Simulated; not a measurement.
# CsHf: candidate structures

Which of 2 starting structures gives the lowest energy for CsHf? Each is relaxed alike.


Computed with an electronic-structure code (DFT PBE, scalar-relativistic, plane waves, PAW, unless a step's input says otherwise).

### Step 1. The system as given

Symmetry: Fm-3m, No. 225, cubic system. Conventional cell: a = 6.416 Å, b = 6.416 Å, c = 6.416 Å, α = 90.00°, β = 90.00°, γ = 90.00°. Cs (site symmetry m-3m) has 6 Hf at 3.21 Å as nearest neighbours. Hf (site symmetry m-3m) has 6 Cs at 3.21 Å as nearest neighbours.

As a file:

```cif
data_structure
_symmetry_space_group_name_H-M 'P 1'
_symmetry_Int_Tables_number 1
_cell_length_a 4.5369
_cell_length_b 4.5369
_cell_length_c 4.5369
_cell_angle_alpha 60.000
_cell_angle_beta 60.000
_cell_angle_gamma 60.000
_cell_volume 66.03
loop_
_atom_site_label
_atom_site_type_symbol
_atom_site_fract_x
_atom_site_fract_y
_atom_site_fract_z
_atom_site_occupancy
Cs1 Cs 0.00000 0.00000 0.00000 1
Hf1 Hf 0.50000 0.50000 0.50000 1
```

This is candidate A: rock salt type (Fm-3m, No. 225).

### Step 2. Probe: one point at the start (candidate A)

File input.yaml:

```yaml
crystal:
  lattice:
    - [0.0, 3.2080510879, 3.2080510879]
    - [3.2080510879, 0.0, 3.2080510879]
    - [3.2080510879, 3.2080510879, 0.0]
  atoms:
    - { symbol: Cs, position: [0.0, 0.0, 0.0] }
    - { symbol: Hf, position: [0.5, 0.5, 0.5] }
basis:
  ecutwfc: 420
kpoints:
  mp_grid: { grid: [6, 6, 6] }
hamiltonian:
  xc: pbe
scf:
  occupations: { method: gaussian, width: 0.1 }
  lower_state_search: "off"
output:
  forces: true
  stress: true
  eigenvalues: true
```

Started as:

```bash
$ dft run input.yaml --threads 1 --pin off --max-ram 2560MiB --backend cpu --events-out ev --progress --plain --runs-dir out
```

Output (excerpt; [...] marks lines left out):

```text
Warning: RAYON_NUM_THREADS=1 ignored (pool sized by the plan → 1); use --threads N
[...]
Pseudopotentials: kind: paw
Pseudopotential: Cs, paw, valence charge 9, recommended cutoff 420 eV (normal), Cs.paw
Pseudopotential: Hf, paw, valence charge 26, recommended cutoff 420 eV (normal), Hf.paw
Functional definition: PBE
[...]
Crystal: 2 atoms, lattice volume = 66.032 Å³
Basis set: ecut = 420 eV, 1243 PW (Γ), exchange–correlation on 64×64×64 points (8 copies of the dense FFT grid, shifted against one another)
Bands: 22, of which v1, the nominal top of the filled ones, is band 18 counted from 1 (17 counted from 0)
Symmetry: 48 space group operations
Space group: Fm-3m (ITA 225), of the structure as read, at distance tolerance 4.0e-5 Å
[...]
SCF iter   8: F=-21386.885058 eV  HF=-21386.885058 eV  |F-HF|=3.38e-9  |Δ(HF+E_count)|=   4.36e-8  Δρ=7.92e-6  dr2=4.71e-8  ethr=2.86e-10  ⟨swp⟩=5.2  Hψ=1387  notcnv=0
[...]
SCF converged after 8 iterations
Free energy (F): -21386.885058 eV
[...]
E sigma→0 (E₀):  -21386.879995 eV
Entropy (-TS):   -0.010125 eV (-5.063 meV/atom)
Fermi energy:    11.890144 eV
[...]
--- Forces (eV/Å), atoms counted from 1 ---
  atom   1  Cs    -0.00000000     0.00000000    -0.00000000
  atom   2  Hf     0.00000000    -0.00000000    -0.00000000
[...]
--- Stress (GPa, compression-positive) ---
        4.794584      -0.000000       0.000000
       -0.000000       4.794584      -0.000000
       -0.000000      -0.000000       4.794584
  P = ⅓ Tr σ = 4.7946 GPa (47.946 kbar)
--- Band table (eV; the first three rows and the last of 16) ---
[... band rows left out ...]
[...]
```

It took 1.8 s on 1 thread of Arm Neoverse V1, shared host; peak memory 0.33 GiB.

The probe gives pressure 4.8 GPa, largest force 0.00 eV/Å, gap on this mesh none (metal). With stress or forces this large, a rough relaxation on a coarse mesh goes ahead of the careful one.

### Step 3. Rough relaxation on the coarse mesh (candidate A)

input.yaml, as its differences from that of step 2:

```diff
@@ -21 +21,6 @@
   eigenvalues: true
+relax:
+  adjacent_minimum: "off"
+  f_tol: 0.04
+  max_steps: 70
+  cell: { stress_tol: 0.4 }
```

Started as:

```bash
$ dft run input.yaml --threads 1 --pin off --max-ram 2560MiB --backend cpu --events-out ev --progress --plain --runs-dir out
```

Output:

```text
Warning: RAYON_NUM_THREADS=1 ignored (pool sized by the plan → 1); use --threads N
Engine: dft, aarch64-unknown-linux-gnu
[... 4 set-up lines as earlier in the session ...]
  parameter kappa = 0.804
  parameter beta = 0.06672455060314922
  exchange = pbe_x(kappa = kappa, mu = beta*pi^2/3)
  correlation = pbe_c(beta = beta)
Crystal: 2 atoms, lattice volume = 66.032 Å³
Basis set: ecut = 420 eV, 1243 PW (Γ), exchange–correlation on 64×64×64 points (8 copies of the dense FFT grid, shifted against one another)
Bands: 22, of which v1, the nominal top of the filled ones, is band 18 counted from 1 (17 counted from 0)
[... 2 set-up lines as earlier in the session ...]
k-points: 16 of 216
Non-local potential: Cs, projectors of the file, l = 0: 3, l = 1: 2, l = 2: 2, l = 3: 2
Non-local potential: Hf, projectors of the file, l = 0: 3, l = 1: 2, l = 2: 2, l = 3: 3
PAW form: soft (Blöchl's): semilocal exchange-correlation on the pseudo side does not see the compensation charge
PAW one-centre angular grid: Cs, 194 points (default); XC on 64 Gauss nodes
PAW one-centre angular grid: Hf, 590 points (default); XC on 64 Gauss nodes
Initial density: superposition of atomic densities (neutral atoms: chi_scale 0, normalization atom), corrected by the library's trained network
Initial wavefunctions: pseudopotential atomic-orbital guess
Functional: x = pbe(κ = 0.804, μ = 0.2195149727645171), c = pbe(β = 0.06672455060314922)
SCF iter   1: F=—  HF=-21386.899877 eV  |F-HF|=—  |Δ(HF+E_count)|=         —  Δρ=6.97e-3  dr2=5.72e-2  ethr=1.77e-3  ⟨swp⟩=5.2  Hψ=1499  notcnv=0
preconditioner: auto → Kerker (q_TF=auto, 2.454 Å⁻¹)  [metal: Δε(μ)=0.132 eV  Ē_g=12.085 eV  σ=0.100 eV  W_gap=0.47  n_scr=14 (ndim 8)  ℏωp=23.7 eV  f_vac=0.000  D(μ)=2.05/eV (n_scr^D=14)]
SCF iter   2: F=—  HF=-21386.889936 eV  |F-HF|=—  |Δ(HF+E_count)|=   9.94e-3  Δρ=4.02e-3  dr2=1.83e-2  ethr=1.64e-4  ⟨swp⟩=1.1  Hψ=481  notcnv=0
SCF iter   3: F=—  HF=-21386.887812 eV  |F-HF|=—  |Δ(HF+E_count)|=   2.12e-3  Δρ=1.52e-3  dr2=2.05e-3  ethr=5.24e-5  ⟨swp⟩=2.0  Hψ=559  notcnv=0
SCF iter   4: F=—  HF=-21386.885125 eV  |F-HF|=—  |Δ(HF+E_count)|=   2.69e-3  Δρ=8.38e-4  dr2=6.20e-4  ethr=5.86e-6  ⟨swp⟩=2.0  Hψ=642  notcnv=0
SCF iter   5: F=—  HF=-21386.885080 eV  |F-HF|=—  |Δ(HF+E_count)|=   4.44e-5  Δρ=2.10e-4  dr2=3.86e-5  ethr=1.77e-6  ⟨swp⟩=2.0  Hψ=634  notcnv=0
SCF iter   6: F=—  HF=-21386.885054 eV  |F-HF|=—  |Δ(HF+E_count)|=   2.64e-5  Δρ=7.81e-5  dr2=4.03e-6  ethr=1.10e-7  ⟨swp⟩=2.0  Hψ=639  notcnv=0
SCF iter   7: F=—  HF=-21386.885058 eV  |F-HF|=—  |Δ(HF+E_count)|=   3.99e-6  Δρ=2.28e-5  dr2=3.87e-7  ethr=1.15e-8  ⟨swp⟩=2.1  Hψ=417  notcnv=0
SCF iter   8: F=-21386.885058 eV  HF=-21386.885058 eV  |F-HF|=3.38e-9  |Δ(HF+E_count)|=   4.36e-8  Δρ=7.92e-6  dr2=4.71e-8  ethr=2.86e-10  ⟨swp⟩=5.2  Hψ=1387  notcnv=0
SCF 1 converged in 8 iterations: F = -21386.885058 eV  dr2 = 4.71e-8
relax step   1: F+E_penalty+E_count = -21386.88505762 eV  Δ(F+E_penalty+E_count) = +0.000e0 eV  max|allowed force component| = 6.324e-29 eV/Å  Δτ_max = 0.0000 Å  P = +4.795 GPa  Ω = 66.032 Å³  (8 SCF iters, dr2 threshold 1.00e-7 eV, accepted)
Crystal: 2 atoms, lattice volume = 75.881 Å³
Basis set: ecut = 420 eV, 1459 PW (Γ), exchange–correlation on 64×64×64 points (8 copies of the dense FFT grid, shifted against one another)
Initial density: handed on by an earlier stage of this run
Initial wavefunctions: those handed on with the density
iter 1 solved again at ethr=1.01e-4 eV; its pass at ethr=3.10e-3 eV (dr2=3.54e-2 eV) is discarded
SCF iter   1: F=—  HF=-21387.091432 eV  |F-HF|=—  |Δ(HF+E_count)|=         —  Δρ=5.22e-3  dr2=3.60e-2  ethr=1.01e-4  ⟨swp⟩=1.2  Hψ=2187  notcnv=0
preconditioner: auto → Kerker (q_TF=auto, 2.398 Å⁻¹)  [metal: Δε(μ)=0.104 eV  Ē_g=11.111 eV  σ=0.100 eV  W_gap=0.48  n_scr=14 (ndim 8)  ℏωp=21.3 eV  f_vac=0.000  D(μ)=2.49/eV (n_scr^D=14)]
SCF iter   2: F=—  HF=-21387.083175 eV  |F-HF|=—  |Δ(HF+E_count)|=   8.26e-3  Δρ=3.34e-3  dr2=1.66e-2  ethr=1.01e-4  ⟨swp⟩=1.0  Hψ=352  notcnv=0
SCF iter   3: F=—  HF=-21387.077563 eV  |F-HF|=—  |Δ(HF+E_count)|=   5.61e-3  Δρ=8.85e-4  dr2=5.96e-4  ethr=4.75e-5  ⟨swp⟩=2.0  Hψ=581  notcnv=0
SCF iter   4: F=—  HF=-21387.077462 eV  |F-HF|=—  |Δ(HF+E_count)|=   1.00e-4  Δρ=5.25e-4  dr2=1.62e-4  ethr=1.70e-6  ⟨swp⟩=2.0  Hψ=641  notcnv=0
SCF iter   5: F=—  HF=-21387.077434 eV  |F-HF|=—  |Δ(HF+E_count)|=   2.85e-5  Δρ=2.09e-4  dr2=5.70e-5  ethr=4.62e-7  ⟨swp⟩=3.0  Hψ=739  notcnv=0
SCF iter   6: F=—  HF=-21387.077428 eV  |F-HF|=—  |Δ(HF+E_count)|=   6.24e-6  Δρ=6.63e-5  dr2=7.84e-6  ethr=1.63e-7  ⟨swp⟩=2.0  Hψ=392  notcnv=0
SCF iter   7: F=—  HF=-21387.077426 eV  |F-HF|=—  |Δ(HF+E_count)|=   1.81e-6  Δρ=1.58e-5  dr2=4.33e-7  ethr=2.24e-8  ⟨swp⟩=2.0  Hψ=489  notcnv=0
SCF iter   8: F=-21387.077426 eV  HF=-21387.077426 eV  |F-HF|=2.57e-8  |Δ(HF+E_count)|=   1.49e-7  Δρ=2.47e-6  dr2=6.06e-9  ethr=5.71e-10  ⟨swp⟩=6.1  Hψ=1759  notcnv=0
SCF 2 converged in 8 iterations: F = -21387.077426 eV  dr2 = 6.06e-9
relax step   2: F+E_penalty+E_count = -21387.07742565 eV  Δ(F+E_penalty+E_count) = -1.924e-1 eV  max|allowed force component| = 5.095e-29 eV/Å  Δτ_max = 0.0000 Å  P = +1.817 GPa  Ω = 75.881 Å³  energy of the carried Pulay correction = -6.732e-4 eV  (8 SCF iters, dr2 threshold 2.00e-7 eV, accepted)
Crystal: 2 atoms, lattice volume = 83.455 Å³
Basis set: ecut = 420 eV, 1639 PW (Γ), exchange–correlation on 64×64×64 points (8 copies of the dense FFT grid, shifted against one another)
iter 1 solved again at ethr=2.67e-5 eV; its pass at ethr=3.10e-3 eV (dr2=9.33e-3 eV) is discarded
SCF iter   1: F=—  HF=-21387.131143 eV  |F-HF|=—  |Δ(HF+E_count)|=         —  Δρ=2.63e-3  dr2=1.06e-2  ethr=2.67e-5  ⟨swp⟩=2.0  Hψ=2065  notcnv=0
preconditioner: auto → Kerker (q_TF=auto, 2.360 Å⁻¹)  [metal: Δε(μ)=0.085 eV  Ē_g=11.009 eV  σ=0.100 eV  W_gap=0.44  n_scr=14 (ndim 8)  ℏωp=20.3 eV  f_vac=0.000  D(μ)=3.11/eV (n_scr^D=26)]
SCF iter   2: F=—  HF=-21387.128697 eV  |F-HF|=—  |Δ(HF+E_count)|=   2.45e-3  Δρ=1.72e-3  dr2=5.10e-3  ethr=2.67e-5  ⟨swp⟩=1.0  Hψ=352  notcnv=0
SCF iter   3: F=—  HF=-21387.126885 eV  |F-HF|=—  |Δ(HF+E_count)|=   1.81e-3  Δρ=4.53e-4  dr2=1.21e-4  ethr=1.46e-5  ⟨swp⟩=2.0  Hψ=577  notcnv=0
SCF iter   4: F=—  HF=-21387.126863 eV  |F-HF|=—  |Δ(HF+E_count)|=   2.23e-5  Δρ=3.43e-4  dr2=9.36e-5  ethr=3.47e-7  ⟨swp⟩=2.2  Hψ=703  notcnv=0
SCF iter   5: F=—  HF=-21387.126862 eV  |F-HF|=—  |Δ(HF+E_count)|=   1.36e-6  Δρ=1.50e-4  dr2=3.88e-5  ethr=2.67e-7  ⟨swp⟩=2.0  Hψ=626  notcnv=0
SCF iter   6: F=—  HF=-21387.126853 eV  |F-HF|=—  |Δ(HF+E_count)|=   9.14e-6  Δρ=7.20e-5  dr2=7.94e-6  ethr=1.11e-7  ⟨swp⟩=2.4  Hψ=514  notcnv=0
SCF iter   7: F=—  HF=-21387.126851 eV  |F-HF|=—  |Δ(HF+E_count)|=   1.60e-6  Δρ=1.31e-5  dr2=2.81e-7  ethr=2.27e-8  ⟨swp⟩=2.2  Hψ=570  notcnv=0
SCF iter   8: F=-21387.126851 eV  HF=-21387.126851 eV  |F-HF|=8.84e-9  |Δ(HF+E_count)|=   9.94e-8  Δρ=7.38e-6  dr2=5.19e-8  ethr=5.71e-10  ⟨swp⟩=6.0  Hψ=1753  notcnv=0
SCF 3 converged in 8 iterations: F = -21387.126851 eV  dr2 = 5.19e-8
relax step   3: F+E_penalty+E_count = -21387.12685085 eV  Δ(F+E_penalty+E_count) = -4.943e-2 eV  max|allowed force component| = 3.570e-29 eV/Å  Δτ_max = 0.0000 Å  P = +0.394 GPa  Ω = 83.455 Å³  energy of the carried Pulay correction = -1.131e-3 eV  (8 SCF iters, dr2 threshold 2.00e-7 eV, accepted)
Basis set: ecut = 420 eV, 1639 PW (Γ), exchange–correlation on 72×72×72 points (8 copies of the dense FFT grid, shifted against one another)
Initial wavefunctions: pseudopotential atomic-orbital guess (no wavefunctions were taken with the density)
iter 1 solved again at ethr=4.78e-8 eV; its pass at ethr=3.10e-3 eV (dr2=1.67e-5 eV) is discarded
SCF iter   1: F=—  HF=-21387.128851 eV  |F-HF|=—  |Δ(HF+E_count)|=         —  Δρ=2.60e-4  dr2=7.50e-6  ethr=4.78e-8  ⟨swp⟩=3.0  Hψ=2536  notcnv=0
preconditioner: auto → Kerker (q_TF=auto, 2.360 Å⁻¹)  [metal: Δε(μ)=0.085 eV  Ē_g=10.959 eV  σ=0.100 eV  W_gap=0.44  n_scr=14 (ndim 8)  ℏωp=20.3 eV  f_vac=0.000  D(μ)=3.06/eV (n_scr^D=26)]
SCF iter   2: F=—  HF=-21387.128849 eV  |F-HF|=—  |Δ(HF+E_count)|=   2.66e-6  Δρ=1.67e-4  dr2=7.72e-6  ethr=2.14e-8  ⟨swp⟩=2.0  Hψ=643  notcnv=0
SCF iter   3: F=—  HF=-21387.128845 eV  |F-HF|=—  |Δ(HF+E_count)|=   3.08e-6  Δρ=7.63e-5  dr2=1.10e-6  ethr=2.14e-8  ⟨swp⟩=2.0  Hψ=567  notcnv=0
SCF iter   4: F=—  HF=-21387.128839 eV  |F-HF|=—  |Δ(HF+E_count)|=   6.71e-6  Δρ=3.53e-6  dr2=5.11e-9  ethr=3.14e-9  ⟨swp⟩=2.0  Hψ=639  notcnv=0
SCF iter   5: F=—  HF=-21387.128839 eV  |F-HF|=—  |Δ(HF+E_count)|=   5.04e-8  Δρ=1.89e-6  dr2=1.70e-9  ethr=3.66e-12  ⟨swp⟩=5.1  Hψ=1386  notcnv=0
SCF iter   6: F=-21387.128839 eV  HF=-21387.128839 eV  |F-HF|=8.00e-11  |Δ(HF+E_count)|=   2.17e-9  Δρ=6.46e-7  dr2=4.03e-10  ethr=3.66e-12  ⟨swp⟩=4.0  Hψ=1267  notcnv=0
SCF 4 converged in 6 iterations: F = -21387.128839 eV  dr2 = 4.03e-10
relax step   4: F+E_penalty+E_count = -21387.12883880 eV  Δ(F+E_penalty+E_count) = -1.988e-3 eV  max|allowed force component| = 3.629e-29 eV/Å  Δτ_max = 0.0000 Å  P = +0.439 GPa  Ω = 83.455 Å³  stress off target by 4.39e-1 GPa  SCF on the basis re-selected at this cell (its energy is not comparable with the rows above)  (6 SCF iters)
basis re-selected at this cell: Δ(F+E_penalty+E_count) = -1.988e-3 eV, ΔP = +0.045 GPa vs the last step (what re-selecting the basis moved, of the pressure what is left beyond the Pulay correction that the steps carried, after the strain that the cell walked since its last selection, with what the two solves' SCF thresholds leave and, on support functions, any second-order correction that the steps lacked; it is no measure of the basis error at this ecutwfc). The dense FFT grid was sized anew with the basis: this SCF ran on 36×36×36 points, the steps before it on 32×32×32, so part of this shift can come from that change (see relax.cell in the input reference). This SCF's stress stands 4.39e-1 GPa from its target on what of the cell is left free (relax.cell.stress_tol is 4.00e-1 GPa) and its largest allowed force component is 3.63e-29 eV/Å (relax.f_tol is 4.00e-2 eV/Å): not within both, so this SCF does not close the relaxation
Crystal: 2 atoms, lattice volume = 86.099 Å³
Basis set: ecut = 420 eV, 1687 PW (Γ), exchange–correlation on 72×72×72 points (8 copies of the dense FFT grid, shifted against one another)
iter 1 solved again at ethr=2.77e-6 eV; its pass at ethr=3.10e-3 eV (dr2=9.68e-4 eV) is discarded
SCF iter   1: F=—  HF=-21387.133415 eV  |F-HF|=—  |Δ(HF+E_count)|=         —  Δρ=8.15e-4  dr2=1.08e-3  ethr=2.77e-6  ⟨swp⟩=2.2  Hψ=1971  notcnv=0
preconditioner: auto → Kerker (q_TF=auto, 2.348 Å⁻¹)  [metal: Δε(μ)=0.078 eV  Ē_g=10.949 eV  σ=0.100 eV  W_gap=0.41  n_scr=14 (ndim 8)  ℏωp=20.0 eV  f_vac=0.000  D(μ)=3.41/eV (n_scr^D=26)]
SCF iter   2: F=—  HF=-21387.133174 eV  |F-HF|=—  |Δ(HF+E_count)|=   2.41e-4  Δρ=4.83e-4  dr2=4.11e-4  ethr=2.77e-6  ⟨swp⟩=2.8  Hψ=535  notcnv=0
SCF iter   3: F=—  HF=-21387.133070 eV  |F-HF|=—  |Δ(HF+E_count)|=   1.04e-4  Δρ=1.80e-4  dr2=5.31e-5  ethr=1.17e-6  ⟨swp⟩=2.0  Hψ=557  notcnv=0
SCF iter   4: F=—  HF=-21387.133017 eV  |F-HF|=—  |Δ(HF+E_count)|=   5.31e-5  Δρ=9.82e-5  dr2=1.15e-5  ethr=1.52e-7  ⟨swp⟩=2.1  Hψ=643  notcnv=0
SCF iter   5: F=—  HF=-21387.133016 eV  |F-HF|=—  |Δ(HF+E_count)|=   2.69e-7  Δρ=3.12e-5  dr2=1.40e-6  ethr=3.28e-8  ⟨swp⟩=2.0  Hψ=578  notcnv=0
SCF iter   6: F=—  HF=-21387.133017 eV  |F-HF|=—  |Δ(HF+E_count)|=   1.69e-7  Δρ=1.40e-5  dr2=2.49e-7  ethr=3.99e-9  ⟨swp⟩=2.0  Hψ=641  notcnv=0
SCF iter   7: F=-21387.133017 eV  HF=-21387.133017 eV  |F-HF|=1.20e-9  |Δ(HF+E_count)|=   5.63e-8  Δρ=2.63e-6  dr2=6.87e-9  ethr=5.71e-10  ⟨swp⟩=4.0  Hψ=1225  notcnv=0
SCF 5 converged in 7 iterations: F = -21387.133017 eV  dr2 = 6.87e-9
relax step   5: F+E_penalty+E_count = -21387.13301662 eV  Δ(F+E_penalty+E_count) = -4.178e-3 eV  max|allowed force component| = 1.728e-28 eV/Å  Δτ_max = 0.0000 Å  P = +0.098 GPa  Ω = 86.099 Å³  energy of the carried Pulay correction = -1.670e-4 eV  (7 SCF iters, dr2 threshold 2.00e-7 eV, accepted)
iter 1 solved again at ethr=2.33e-8 eV; its pass at ethr=3.10e-3 eV (dr2=8.17e-6 eV) is discarded
SCF iter   1: F=—  HF=-21387.133175 eV  |F-HF|=—  |Δ(HF+E_count)|=         —  Δρ=2.79e-5  dr2=9.95e-8  ethr=2.33e-8  ⟨swp⟩=3.2  Hψ=2554  notcnv=0
preconditioner: auto → Kerker (q_TF=auto, 2.348 Å⁻¹)  [metal: Δε(μ)=0.078 eV  Ē_g=10.930 eV  σ=0.100 eV  W_gap=0.41  n_scr=14 (ndim 8)  ℏωp=20.0 eV  f_vac=0.000  D(μ)=3.40/eV (n_scr^D=26)]
SCF iter   2: F=—  HF=-21387.133171 eV  |F-HF|=—  |Δ(HF+E_count)|=   3.87e-6  Δρ=1.55e-5  dr2=7.30e-8  ethr=2.84e-10  ⟨swp⟩=2.0  Hψ=642  notcnv=0
SCF iter   3: F=—  HF=-21387.133171 eV  |F-HF|=—  |Δ(HF+E_count)|=  7.17e-10  Δρ=9.46e-6  dr2=1.61e-8  ethr=2.08e-10  ⟨swp⟩=2.1  Hψ=620  notcnv=0
SCF iter   4: F=-21387.133171 eV  HF=-21387.133171 eV  |F-HF|=5.82e-10  |Δ(HF+E_count)|=   1.63e-8  Δρ=1.23e-6  dr2=7.22e-10  ethr=3.66e-12  ⟨swp⟩=3.1  Hψ=1610  notcnv=0
SCF 6 converged in 4 iterations: F = -21387.133171 eV  dr2 = 7.22e-10
relax step   6: F+E_penalty+E_count = -21387.13317073 eV  Δ(F+E_penalty+E_count) = -1.541e-4 eV  max|allowed force component| = 1.906e-28 eV/Å  Δτ_max = 0.0000 Å  P = +0.096 GPa  Ω = 86.099 Å³  stress off target by 9.63e-2 GPa  SCF on the basis re-selected at this cell (its energy is not comparable with the rows above)  (4 SCF iters)
basis re-selected at this cell: Δ(F+E_penalty+E_count) = -1.541e-4 eV, ΔP = -0.002 GPa vs the last step (what re-selecting the basis moved, of the pressure what is left beyond the Pulay correction that the steps carried, after the strain that the cell walked since its last selection, with what the two solves' SCF thresholds leave and, on support functions, any second-order correction that the steps lacked; it is no measure of the basis error at this ecutwfc). This SCF's stress stands 9.63e-2 GPa from its target on what of the cell is left free (relax.cell.stress_tol is 4.00e-1 GPa) and its largest allowed force component is 1.91e-28 eV/Å (relax.f_tol is 4.00e-2 eV/Å): within both
SCF converged after 4 iterations
Free energy (F): -21387.133171 eV
Harris-Foulkes:  -21387.133171 eV  (|F-HF|=5.82e-10)
Internal energy: -21387.116177 eV  (E = F + TS)
E sigma→0 (E₀):  -21387.124674 eV
Entropy (-TS):   -0.016994 eV (-8.497 meV/atom)
Fermi energy:    8.636440 eV
--- Per-component energies (eV) ---
  E_band       = -316.868429
  E_kinetic    = 565.056216
  E_local      = -7686.687819  (includes V_loc(G=0)·N_el)
  E_nonlocal   = -1214.051881
  E_hartree    = 3503.521158
  E_xc         = -471.816288
  E_vxc        = -389.132444  (∫ρ·V_xc dr)
  E_paw        = -11994.302688  (= ΣΔE_a)
  E_vpaw       = 1400.904940  (= ΣTr[D̂ρ^β])
  E_aug_tail   = -0.000003  (compensation charges beyond the density's cutoff)
  E_ewald      = -4088.834873
  E_smearing   = -0.016994  (= −TS)
  E_closure    = 0.000000  (closes the sum)
  Σ components = -21387.133171   (vs F -21387.133171, Δ=0.00e0)
--- Forces (eV/Å), atoms counted from 1 ---
  atom   1  Cs    -0.00000000     0.00000000    -0.00000000
  atom   2  Hf     0.00000000     0.00000000     0.00000000
  max |Σ_I F_I| component: 3.59e-28 eV/Å
--- Stress (GPa, compression-positive) ---
        0.096325       0.000000      -0.000000
        0.000000       0.096325       0.000000
       -0.000000       0.000000       0.096325
  P = ⅓ Tr σ = 0.0963 GPa (0.963 kbar)
--- Band table (eV; the first three rows and the last of 16) ---
  k-point 0: bands = ["-55.1056", "-23.6916", "-23.6916", "-23.6916", "-13.6527", "-5.0896", "-5.0896", "-5.0896", "-5.0691", "-5.0691", "-5.0691", "-5.0478", "-0.4596", "-0.4596", "-0.4596", "4.9987", "8.1654", "8.1654", "8.1654", "8.2361", "8.2361", "13.7554"]
  k-point 1: bands = ["-55.1056", "-23.6927", "-23.6917", "-23.6917", "-13.6424", "-5.0891", "-5.0891", "-5.0890", "-5.0693", "-5.0693", "-5.0691", "-5.0477", "-0.6362", "-0.4977", "-0.4977", "5.4845", "8.1715", "8.3600", "8.3600", "8.4794", "8.4794", "12.3152"]
  k-point 2: bands = ["-55.1056", "-23.6950", "-23.6919", "-23.6919", "-13.6216", "-5.0881", "-5.0881", "-5.0878", "-5.0698", "-5.0698", "-5.0691", "-5.0474", "-0.9449", "-0.5717", "-0.5717", "6.6652", "8.2679", "8.8412", "8.8412", "9.1158", "9.1158", "10.2846"]
  k-point 15: bands = ["-55.1056", "-23.6946", "-23.6936", "-23.6932", "-13.6092", "-5.0883", "-5.0880", "-5.0876", "-5.0700", "-5.0700", "-5.0700", "-5.0471", "-0.8334", "-0.7109", "-0.6992", "6.9258", "7.7306", "8.7665", "8.8220", "9.1911", "9.6553", "10.9017"]
--- Relaxed structure (4 steps of the walk, 4 accepted, 2 SCFs on fresh bases) ---
  F+E_penalty+E_count = -21387.13317073 eV   max|allowed force component| = 1.906e-28 eV/Å   (the final SCF, on the basis selected at the relaxed cell)
  cell:  # Å, volume = 86.0987 Å³
    - [1.4075965240874066e-33, 3.504738077891893, 3.504738077891893]
    - [3.504738077891893, 5.732293537007559e-35, 3.504738077891893]
    - [3.504738077891893, 3.504738077891893, -1.4267041692107653e-33]
  atoms:
    - { symbol: Cs, position: [-3.126784720855391e-36, -1.0631068053192007e-35, -5.628212499127902e-36] }
    - { symbol: Hf, position: [0.49999999999999994, 0.49999999999999994, 0.49999999999999994] }
```

Wall time 13 s (1 thread of Arm Neoverse V1, shared host); peak memory 0.37 GiB.

Relaxation path:

| step | energy from step 1 (eV/cell) | largest force component (eV/Å) | pressure (GPa) | volume (Å³) |
| --- | --- | --- | --- | --- |
| 1 | 0.0000 | 0.0000 | 4.79 | 66.03 |
| 2 | -0.1924 | 0.0000 | 1.82 | 75.88 |
| 3 | -0.2418 | 0.0000 | 0.39 | 83.46 |
| 4 | -0.2438 | 0.0000 | 0.44 | 83.46 |
| 5 | -0.2480 | 0.0000 | 0.10 | 86.10 |
| 6 | -0.2481 | 0.0000 | 0.10 | 86.10 |

Step 1 is the start. Steps 4, 6 each repeat the geometry before them on a plane-wave basis chosen anew, so the energy can jump there without any move.

Lengths and angles in the start's conventional setting:

|  | before | after | change |
| --- | --- | --- | --- |
| a (Å) | 6.416 | 7.009 | +9.2 % |
| b (Å) | 6.416 | 7.009 | +9.2 % |
| c (Å) | 6.416 | 7.009 | +9.2 % |
| volume (Å³/atom) | 33.02 | 43.05 | +30.4 % |
| shortest distance (Å) | 3.208 | 3.505 | +9.2 % |
| space group (0.01 Å) | Fm-3m | Fm-3m | same |

The run keeps the 48 symmetry operations of the start, so it could not have lowered the symmetry.

(Continued in part 2 of 4.)
